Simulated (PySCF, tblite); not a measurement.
# C5H5BrF2O: geometry, infrared bands and NMR shifts

Wanted: the infrared bands and NMR shifts of C5H5BrF2O (`C=C[C@@]1(F)OC[C@@]1(F)Br`), by calculation.

The runs use tblite 0.8.0 and PySCF 2.14.0, with density-fitted response routines of our own; the level of theory stands in each step. All values are computed, except where a source is named. Atoms are numbered from 0 throughout.

## Step 1: The starting structure

14 atoms, charge 0, multiplicity 1; geometry from: force field or distance geometry start.

Bonds of the start (Å): C0–C1 1.36, C1–C2 1.47, C2–F3 1.37, C2–O4 1.40, O4–C5 1.40, C5–C6 1.51, C6–F7 1.39, C6–Br8 1.92, C6–C2 1.50, C0–H9 1.06, C0–H10 1.09, C1–H11 1.09, C5–H12 1.10, C5–H13 1.10.

## Step 2: Geometry optimisation with GFN2-xTB

The job: settings as JSON, then the geometry in Å.

```
{"job": {"kind": "relax", "xc": "GFN2-xTB", "basis": "xTB"}, "charge": 0, "multiplicity": 1}
C      2.300000    -0.491800     0.288800
C      1.102900    -0.220600    -0.306800
C     -0.003400     0.239400     0.549900
F      0.264900     0.133200     1.884400
O     -0.481300     1.496800     0.180100
C     -1.325300     0.857900    -0.734400
C     -1.382300    -0.276000     0.257900
F     -2.237700    -0.086800     1.331000
Br    -1.511800    -1.968600    -0.628800
H      3.118500    -0.831400    -0.293300
H      2.321700    -0.332500     1.366000
H      0.981600    -0.360300    -1.376800
H     -2.302100     1.339900    -0.884400
H     -0.846300     0.500300    -1.655800
```

On the command line:

```
OMP_NUM_THREADS=1 python probes_run.py task.json out
```

The driver reads the jobs from task.json and runs them one after another.

**Question.** This job is followed by: GFN2-xTB harmonic vibrations, gas phase; GIAO PBE0/pcSseg-1 NMR shielding, non-relativistic, gas phase. What will the session give for the following? strongest single infrared mode (GFN2-xTB); zero-point energy (GFN2-xTB); ¹³C shifts against TMS (PBE0/pcSseg-1); ¹H shifts against TMS (PBE0/pcSseg-1); ¹⁹F shifts against CFCl3 (PBE0/pcSseg-1); ¹⁷O shifts against H2O (PBE0/pcSseg-1); ⁷⁹Br shifts against HBr (PBE0/pcSseg-1).

The runs gave:

| quantity | value |
| --- | --- |
| strongest single infrared mode (GFN2-xTB) | 1162 cm⁻¹, 109 km/mol |
| zero-point energy (GFN2-xTB) | 56.5 kcal/mol |
| ¹³C shifts against TMS (PBE0/pcSseg-1) | 143.7, 129.3, 126.5, 120.6, 87.8 ppm |
| ¹H shifts against TMS (PBE0/pcSseg-1) | 6.33, 6.15, 5.96, 5.33, 4.95 ppm |
| ¹⁹F shifts against CFCl3 (PBE0/pcSseg-1) | -123.0, -133.8 ppm |
| ¹⁷O shifts against H2O (PBE0/pcSseg-1) | 93.7 ppm |
| ⁷⁹Br shifts against HBr (PBE0/pcSseg-1) | 703 ppm |

In words: The optimisation took 94 steps and gained 0.965 eV; among the close pairs (by a distance rule), C2–C6 changed most, from 1.501 to 1.559 Å. No mode is imaginary among the 36: a minimum at this level. The strongest single mode, at 1162 cm⁻¹, is spread over many atoms; the largest shares are those of C2, C6. Unscaled tight-binding wavenumbers are off by several per cent, some by more. Its intensities can rank the bands wrongly. C6 stands next to heavy halogen, whose spin-orbit shielding this run leaves out, so the computed shift lies too far downfield, most of all for carbon beside Br or I. C1 (alkene CH) lies farthest downfield among carbon, at 143.7 ppm; as expected for a trigonal carbon in a double bond. H11 (hydrogen on an alkene CH) lies farthest downfield among hydrogen, at 6.33 ppm; a vinylic proton, deshielded by the sp2 carbon and the C=C anisotropy. At PBE0/pcSseg-1: Shielding is most anisotropic at Br8 (span 1624 ppm, paramagnetic term -1203 ppm). Spin-orbit coupling is left out, which matters for shieldings and couplings at and beside the heavy atoms.

Wall times with 14 atoms in the input: PBE0/pcSseg-1 NMR shielding in PySCF, 68 s, on one thread of Arm Neoverse N1. The hosts were shared with other jobs, which can slow a run.
